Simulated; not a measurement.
# MnHg2Ir: from a guess to a relaxed structure, part 4 of 4

Aim: relax a trial structure of MnHg2Ir and see where it ends.

DFT PBE, scalar-relativistic, plane waves, PAW. Earlier steps stand in the parts before.

## (5) Variant: mp_grid.shift [0.5, 0.5, 0.5], xc pbesol

input.yaml

```yaml
crystal:
  lattice:
    - [2.8552535576, 0.0, 0.0]
    - [-1.4276267788, 2.4727221151, 0.0]
    - [0.0, 0.0, 11.090574566]
  atoms:
    - { symbol: Mn, position: [0.0, 0.0, 0.5], spin: 4.14 }
    - { symbol: Hg, position: [0.0, 0.0, 0.2512892668] }
    - { symbol: Hg, position: [0.0, 0.0, 0.7487107332] }
    - { symbol: Ir, position: [0.0, 0.0, 0.0] }
basis:
  ecutwfc: 420
kpoints:
  mp_grid: { grid: [18, 18, 4], shift: [0.5, 0.5, 0.5] }
hamiltonian:
  xc: pbesol
scf:
  occupations: { method: gaussian, width: 0.1 }
output:
  forces: true
  eigenvalues: true
  stress: true
magnetization:
  spin_polarized: true
```

On the command line:

```sh
$ dft run input.yaml --threads 1 --pin off --max-ram 2560MiB --backend cpu --events-out ev --progress --plain --runs-dir out
```

Output:

```text
Warning: crystal.symmetry: narrowed to the stabiliser of the k-point mesh — unitary ops 24 → 8; excluded 16 operations that carry a point of the 18×18×4 mesh (shift [0.5, 0.5, 0.5]) off the mesh (the run samples exactly the mesh kpoints.mp_grid names, as under crystal.symmetry.detect: false, and its converged state has the mesh's symmetry, not the crystal's; ε∞, the Born charges and the force constants of a linear response (`dielectric:` by the response, `phonons.method: dfpt`) are averaged over those of the crystal's operations that the state keeps within a tolerance, where `mesh_tensors`, `unaveraged_element` or `gamma_mean_max_change_ev_ang2` stands beside them; a row that `dielectric.field_direction` solves alone is averaged likewise, with nothing beside; a Γ-centred mesh of equal divisions is mapped onto itself by every operation and keeps the whole group, as does a half-shifted one under kpoints.further_shifts: images)
Warning: RAYON_NUM_THREADS=1 ignored (pool sized by the plan → 1); use --threads N
Engine: dft, x86_64-unknown-linux-gnu
Pseudopotentials: kind: paw
Pseudopotential: Mn, paw, valence charge 15, recommended cutoff 420 eV (normal), Mn.paw
Pseudopotential: Hg, paw, valence charge 20, recommended cutoff 420 eV (normal), Hg.paw
Pseudopotential: Ir, paw, valence charge 17, recommended cutoff 420 eV (normal), Ir.paw
Functional definition: PBEsol
  exchange = pbesol_x
  correlation = pbesol_c
Crystal: 4 atoms, lattice volume = 78.302 Å³
Basis set: ecut = 420 eV, 1549 PW (Γ), exchange–correlation on 40×40×150 points (8 copies of the dense FFT grid, shifted against one another)
Bands: 46, of which v1, the nominal top of the filled ones, is band 36 counted from 1 (35 counted from 0)
Symmetry: 8 space group operations
k-points: 180 of 1296
Non-local potential: Mn, projectors of the file, l = 0: 3, l = 1: 2, l = 2: 3, l = 3: 1
Non-local potential: Hg, projectors of the file, l = 0: 3, l = 1: 2, l = 2: 2, l = 3: 1
Non-local potential: Ir, projectors of the file, l = 0: 3, l = 1: 2, l = 2: 2, l = 3: 1
PAW form: soft (Blöchl's): semilocal exchange-correlation on the pseudo side does not see the compensation charge
PAW frozen core: Mn, regenerated for the run's functional, and the local potential with it (the file was generated under x = pbe(κ = 0.804, μ = 0.2195149727645171), c = pbe(β = 0.06672455060314922))
PAW frozen core: Hg, regenerated for the run's functional, and the local potential with it (the file was generated under x = pbe(κ = 0.804, μ = 0.2195149727645171), c = pbe(β = 0.06672455060314922))
PAW frozen core: Ir, regenerated for the run's functional, and the local potential with it (the file was generated under x = pbe(κ = 0.804, μ = 0.2195149727645171), c = pbe(β = 0.06672455060314922))
PAW one-centre angular grid: Mn, 590 points (default); XC on 64 Gauss nodes
PAW one-centre angular grid: Hg, 590 points (default); XC on 64 Gauss nodes
PAW one-centre angular grid: Ir, 590 points (default); XC on 64 Gauss nodes
Initial density: superposition of atomic densities (chi_scale 0.1, normalization cell, long waves 50 % of neutral atoms (reshape's long-wave potential 1.50 eV rms, cloud 2.80 Å wide))
Starting moments: Σ|m| = 4.14 μB on 1 of 4 sites
Initial wavefunctions: pseudopotential atomic-orbital guess
Functional: x = pbesol(κ = 0.804, μ = 0.12345679012345678), c = pbesol(β = 0.046)
SCF iter   1: F=—  HF=-43004.852275 eV  |F-HF|=—  |Δ(HF+E_count)|=         —  Δρ=1.12e-1 (↑4.78e-2 ↓1.12e-1)  dr2=1.06e2  dr2_m=1.30e0  M=2.696 μB ∫|m|=2.839 μB  β_m=0.30  ethr=3.10e-3  ⟨swp⟩=6.4  Hψ=55904  notcnv=0  defer=69
Mixer restart at iter 1: flushing history
preconditioner: auto → Kerker (q_TF=auto, 2.690 Å⁻¹)  [metal: Δε(μ)=0.004 eV  Ē_g=8.340 eV  σ=0.100 eV  W_gap=0.02  n_scr=26 (ndim 8)  ℏωp=26.5 eV  f_vac=0.000  D(μ)=5.24/eV (n_scr^D=66)]
spin=Collinear: Kerker preconditioning applied to the charge; magnetization (m = ρ↑ − ρ↓) channel mixes plain (no charge-response kernel on spin).
SCF iter   2: F=—  HF=-43004.349959 eV  |F-HF|=—  |Δ(HF+E_count)|=   5.02e-1  Δρ=5.56e-2 (↑3.08e-2 ↓5.56e-2)  dr2=3.90e1  dr2_m=4.63e-1  M=2.959 μB ∫|m|=3.106 μB  β_m=0.44  ethr=3.10e-3  ⟨swp⟩=2.8  Hψ=31754  notcnv=0  defer=979
SCF iter   3: F=—  HF=-43001.814712 eV  |F-HF|=—  |Δ(HF+E_count)|=    2.54e0  Δρ=2.51e-2 (↑1.85e-2 ↓2.51e-2)  dr2=1.81e1  dr2_m=1.96e-2  M=3.091 μB ∫|m|=3.239 μB  β_m=0.47  ethr=3.10e-3  ⟨swp⟩=2.6  Hψ=28965  notcnv=0  defer=1008
SCF iter   4: F=—  HF=-43000.165610 eV  |F-HF|=—  |Δ(HF+E_count)|=    1.65e0  Δρ=3.02e-2 (↑1.87e-2 ↓3.02e-2)  dr2=8.07e-1  dr2_m=3.30e-1  M=3.732 μB ∫|m|=3.817 μB  β_m=0.73  ethr=3.10e-3  ⟨swp⟩=2.5  Hψ=22146  notcnv=0  defer=1017
SCF iter   5: F=—  HF=-43000.686434 eV  |F-HF|=—  |Δ(HF+E_count)|=   5.21e-1  Δρ=1.47e-2 (↑1.17e-2 ↓1.47e-2)  dr2=4.31e-1  dr2_m=5.10e-3  M=3.907 μB ∫|m|=3.989 μB  β_m=0.68  ethr=1.12e-3  ⟨swp⟩=2.0  Hψ=22452  notcnv=0  defer=1027
SCF iter   6: F=—  HF=-43000.724804 eV  |F-HF|=—  |Δ(HF+E_count)|=   3.84e-2  Δρ=4.74e-3 (↑4.74e-3 ↓4.13e-3)  dr2=4.69e-2  dr2_m=9.29e-3  M=4.049 μB ∫|m|=4.144 μB  β_m=0.70  ethr=5.99e-4  ⟨swp⟩=2.3  Hψ=28484  notcnv=0  defer=1026
SCF iter   7: F=—  HF=-43000.716229 eV  |F-HF|=—  |Δ(HF+E_count)|=   8.58e-3  Δρ=1.79e-3 (↑1.75e-3 ↓1.79e-3)  dr2=7.65e-3  dr2_m=9.00e-4  M=4.068 μB ∫|m|=4.163 μB  β_m=0.85  ethr=6.51e-5  ⟨swp⟩=2.0  Hψ=21442  notcnv=0  defer=1006
SCF iter   8: F=—  HF=-43000.718206 eV  |F-HF|=—  |Δ(HF+E_count)|=   1.98e-3  Δρ=1.26e-3 (↑8.65e-4 ↓1.26e-3)  dr2=4.93e-3  dr2_m=3.33e-4  M=4.093 μB ∫|m|=4.187 μB  β_m=0.92  ethr=1.06e-5  ⟨swp⟩=2.0  Hψ=19767  notcnv=0  defer=1010
SCF iter   9: F=—  HF=-43000.718573 eV  |F-HF|=—  |Δ(HF+E_count)|=   3.67e-4  Δρ=6.21e-4 (↑6.21e-4 ↓6.18e-4)  dr2=1.33e-4  dr2_m=2.41e-4  M=4.130 μB ∫|m|=4.222 μB  β_m=0.96  ethr=6.85e-6  ⟨swp⟩=2.0  Hψ=18186  notcnv=0  defer=1010
SCF iter  10: F=—  HF=-43000.718860 eV  |F-HF|=—  |Δ(HF+E_count)|=   2.87e-4  Δρ=4.95e-4 (↑4.95e-4 ↓4.68e-4)  dr2=1.66e-4  dr2_m=1.41e-4  M=4.159 μB ∫|m|=4.251 μB  β_m=0.98  ethr=1.84e-7  ⟨swp⟩=2.0  Hψ=28689  notcnv=0  defer=1010
SCF iter  11: F=—  HF=-43000.719244 eV  |F-HF|=—  |Δ(HF+E_count)|=   3.84e-4  Δρ=3.86e-4 (↑3.26e-4 ↓3.86e-4)  dr2=5.64e-4  dr2_m=2.81e-5  M=4.213 μB ∫|m|=4.306 μB  β_m=0.96  ethr=1.84e-7  ⟨swp⟩=2.0  Hψ=28998  notcnv=0  defer=1010
SCF iter  12: F=—  HF=-43000.719302 eV  |F-HF|=—  |Δ(HF+E_count)|=         —  Δρ=2.39e-4 (↑2.17e-4 ↓2.39e-4)  dr2=1.33e-4  dr2_m=1.62e-5  M=4.241 μB ∫|m|=4.334 μB  β_m=0.96  ethr=1.84e-7  ⟨swp⟩=2.0  Hψ=26599  notcnv=0  defer=1008
SCF iter  13: F=—  HF=-43000.719297 eV  |F-HF|=—  |Δ(HF+E_count)|=   4.86e-6  Δρ=1.43e-4 (↑1.30e-4 ↓1.43e-4)  dr2=2.20e-5  dr2_m=8.95e-6  M=4.255 μB ∫|m|=4.349 μB  β_m=0.96  ethr=1.84e-7  ⟨swp⟩=2.0  Hψ=22747  notcnv=0  defer=1008
SCF iter  14: F=—  HF=-43000.719298 eV  |F-HF|=—  |Δ(HF+E_count)|=   1.53e-6  Δρ=1.05e-4 (↑1.05e-4 ↓9.17e-5)  dr2=6.04e-6  dr2_m=6.74e-6  M=4.246 μB ∫|m|=4.339 μB  β_m=0.91  ethr=3.05e-8  ⟨swp⟩=2.0  Hψ=29421  notcnv=0  defer=1003
SCF iter  15: F=—  HF=-43000.719298 eV  |F-HF|=—  |Δ(HF+E_count)|=   1.66e-7  Δρ=5.15e-5 (↑5.15e-5 ↓3.91e-5)  dr2=6.56e-6  dr2_m=1.00e-6  M=4.249 μB ∫|m|=4.342 μB  β_m=0.71  ethr=8.39e-9  ⟨swp⟩=2.0  Hψ=22546  notcnv=0  defer=1003
SCF iter  16: F=—  HF=-43000.719298 eV  |F-HF|=—  |Δ(HF+E_count)|=   1.06e-7  Δρ=1.40e-5 (↑1.40e-5 ↓1.23e-5)  dr2=2.37e-6  dr2_m=1.43e-8  M=4.251 μB ∫|m|=4.344 μB  β_m=0.68  ethr=8.39e-9  ⟨swp⟩=1.6  Hψ=17379  notcnv=0  defer=1003
SCF iter  17: F=—  HF=-43000.719298 eV  |F-HF|=—  |Δ(HF+E_count)|=   4.72e-8  Δρ=1.93e-5 (↑1.20e-5 ↓1.93e-5)  dr2=5.64e-7  dr2_m=1.65e-7  M=4.252 μB ∫|m|=4.345 μB  β_m=0.72  ethr=3.29e-9  ⟨swp⟩=1.5  Hψ=17374  notcnv=0  defer=1003
SCF iter  18: F=—  HF=-43000.719298 eV  |F-HF|=—  |Δ(HF+E_count)|=   4.00e-8  Δρ=3.97e-6 (↑1.85e-6 ↓3.97e-6)  dr2=7.94e-8  dr2_m=1.15e-9  M=4.251 μB ∫|m|=4.344 μB  β_m=0.86  ethr=7.84e-10  ⟨swp⟩=2.0  Hψ=21472  notcnv=0  defer=1003
SCF iter  19: F=-43000.719298 eV  HF=-43000.719298 eV  |F-HF|=2.79e-8  |Δ(HF+E_count)|=   1.09e-8  Δρ=1.85e-6 (↑1.07e-6 ↓1.85e-6)  dr2=2.88e-8  dr2_m=1.54e-10  M=4.251 μB ∫|m|=4.344 μB  ethr=1.10e-10  ⟨swp⟩=9.4  Hψ=67501  notcnv=0
SCF 1 converged in 19 iterations: F = -43000.719298 eV  dr2 = 2.88e-8
SCF converged after 19 iterations
Magnetization: 4.2507 μB (38.1254 up, 33.8746 down)
Absolute magnetization: 4.3484 μB (∫|ρ↑−ρ↓|, with the PAW one-centre terms)
Spin contamination: 0.1543 ħ² per cell (⟨S²⟩ above its minimum at these occupations)
Per-site moments (μB) at R_I (Å): [(3.7123067379144508, 1.1378172844166419), (0.005457079575689492, 1.1378172844166419), (0.0054570795756896644, 1.1378172844166423), (0.30193903017721774, 1.1496137198208578)]
Free energy (F): -43000.719298 eV
Harris-Foulkes:  -43000.719298 eV  (|F-HF|=2.79e-8)
Internal energy: -43000.702239 eV  (E = F + TS)
E sigma→0 (E₀):  -43000.710768 eV
Entropy (-TS):   -0.017059 eV (-4.265 meV/atom)
Fermi energy:    16.046823 eV
--- Per-component energies (eV) ---
  E_band       = -1190.946824
  E_kinetic    = 2128.031827
  E_local      = -8416.030378  (includes V_loc(G=0)·N_el)
  E_nonlocal   = 478.601062
  E_hartree    = 3503.153122
  E_xc         = -813.028420
  E_vxc        = -962.623196  (∫ρ·V_xc dr)
  E_paw        = -29964.009368  (= ΣΔE_a)
  E_vpaw       = -1425.235144  (= ΣTr[D̂ρ^β])
  E_aug_tail   = 0.001857  (compensation charges beyond the density's cutoff)
  E_ewald      = -9918.514179
  E_core_change = 1.092238  (= ΣΔE_core)
  E_smearing   = -0.017059  (= −TS)
  E_closure    = -0.000000  (closes the sum)
  Σ components = -43000.719298   (vs F -43000.719298, Δ=0.00e0)
--- Forces (eV/Å), atoms counted from 1 ---
  atom   1  Mn     0.00000000     0.00000000     0.00000000
  atom   2  Hg     0.00000000     0.00000000    -0.06652303
  atom   3  Hg     0.00000000     0.00000000     0.06652303
  atom   4  Ir    -0.00000000     0.00000000     0.00000000
  max |Σ_I F_I| component: 4.45e-29 eV/Å
--- Stress (GPa, compression-positive) ---
       -6.398577       0.019448       0.000000
        0.019448      -6.376121       0.000000
        0.000000       0.000000      -5.643529
  P = ⅓ Tr σ = -6.1394 GPa (-61.394 kbar)
--- Band table (eV; the first three rows and the last of 360) ---
  k-point 0 ↑: bands = ["-99.3917", "-99.3917", "-75.6042", "-64.6397", "-47.7608", "-47.7606", "-47.7286", "-47.7286", "-47.7268", "-47.7267", "-33.6177", "-33.3962", "-33.3913", "-32.3336", "-32.3270", "-32.3210", "6.0433", "6.1590", "7.5987", "8.2684", "8.2696", "8.3327", "8.3337", "8.4933", "9.3809", "9.5562", "9.6160", "9.6421", "9.7773", "11.1000", "12.7302", "13.7230", "13.7873", "13.8326", "14.0193", "14.1354", "14.4017", "14.4185", "16.1031", "16.1518", "16.8890", "21.0327", "22.8068", "27.5998", "30.1217", "30.4871"]
  k-point 1 ↑: bands = ["-99.3917", "-99.3917", "-75.6042", "-64.6397", "-47.7607", "-47.7606", "-47.7286", "-47.7286", "-47.7268", "-47.7268", "-33.6177", "-33.3962", "-33.3913", "-32.3336", "-32.3270", "-32.3210", "6.0785", "6.1288", "7.7470", "8.1130", "8.2688", "8.2693", "8.3330", "8.3336", "9.5278", "9.5580", "9.6231", "9.6349", "10.0215", "11.0319", "12.8285", "13.2920", "13.7873", "13.8326", "14.0192", "14.1354", "14.3939", "14.4023", "16.0715", "16.1510", "17.8981", "19.4492", "24.5800", "26.3042", "30.1965", "30.3710"]
  k-point 2 ↑: bands = ["-99.3913", "-99.3913", "-75.6027", "-64.6385", "-47.7597", "-47.7595", "-47.7383", "-47.7383", "-47.7292", "-47.7292", "-33.6165", "-33.4057", "-33.3939", "-32.3591", "-32.3335", "-32.3178", "6.2875", "6.3909", "7.6883", "8.2017", "8.2025", "8.4679", "8.4699", "8.5638", "9.1885", "9.3541", "9.5880", "9.6147", "10.0699", "11.3076", "12.8401", "13.7242", "13.7875", "13.8819", "13.9226", "14.3337", "14.3829", "14.4799", "15.9511", "16.1006", "16.9836", "21.3160", "23.0876", "27.9620", "29.8086", "30.3362"]
  k-point 179 ↓: bands = ["-99.3814", "-99.3814", "-75.4251", "-60.6912", "-47.8533", "-47.8533", "-47.7555", "-47.7555", "-47.7383", "-47.7382", "-32.4866", "-32.2317", "-32.0495", "-29.7051", "-29.6879", "-29.5684", "6.7530", "6.7565", "7.8022", "7.8573", "8.7635", "8.9922", "9.2848", "9.3019", "10.4287", "10.4288", "11.5068", "12.7306", "13.7985", "14.4759", "14.7081", "15.2240", "15.8221", "16.1193", "16.6334", "17.0752", "17.6792", "17.7829", "17.9336", "18.4425", "18.7786", "18.8992", "20.5508", "21.0727", "24.8190", "25.9367"]
```

Run time: 68 s. Hardware: 1 thread of INTEL XEON PLATINUM 8581C at 2.30GHz (Emerald Rapids), shared host; peak memory 1 GiB.

| run | ending | energy change | pressure (GPa) | gap (eV) | abs. moment (μB) | force (eV/Å) | cycles | time |
| --- | --- | --- | --- | --- | --- | --- | --- | --- |
| step 4 | converged | - | 0.0 | 0.00 | 4.37 | 0.00 | - | 2.7 min |
| variant | converged | not comparable | -6.1 | 0.00 | 4.35 | 0.07 | 19 | 68 s |

After a change of functional the difference of the totals has no physical meaning; the pressure goes from 0.0 to -6.1 GPa and the largest force goes from 0.00 to 0.07 eV/Å. The k-point mesh changed too.

## (6) What came out

The summary covers parts 1 to 4.

| quantity | value |
| --- | --- |
| symmetry at the end (tolerance 0.05 Å) | space group P6/mmm (No. 191) |
| conventional cell | a = 2.855 Å, b = 2.855 Å, c = 11.091 Å, α = 90.00°, β = 90.00°, γ = 120.00° |
| volume | 19.58 Å³/atom |
| energy over the elements | +0.74 eV/atom |
| gap on the mesh | none (metal) |
| total moment | 4.27 μB/cell |

What this shows: The space group P6/mmm (No. 191) is kept, at nearly the size of the first guess. With a positive formation energy it can't be a ground state. No finished test with a distortion of lower symmetry is shown, so the end may be a saddle point. The runs treat Hg, Ir without spin-orbit coupling. Where forces pass 15 eV/Å atoms stand far too close, the PAW spheres overlap strongly and those numbers are rough. Other magnetic orders were not searched.
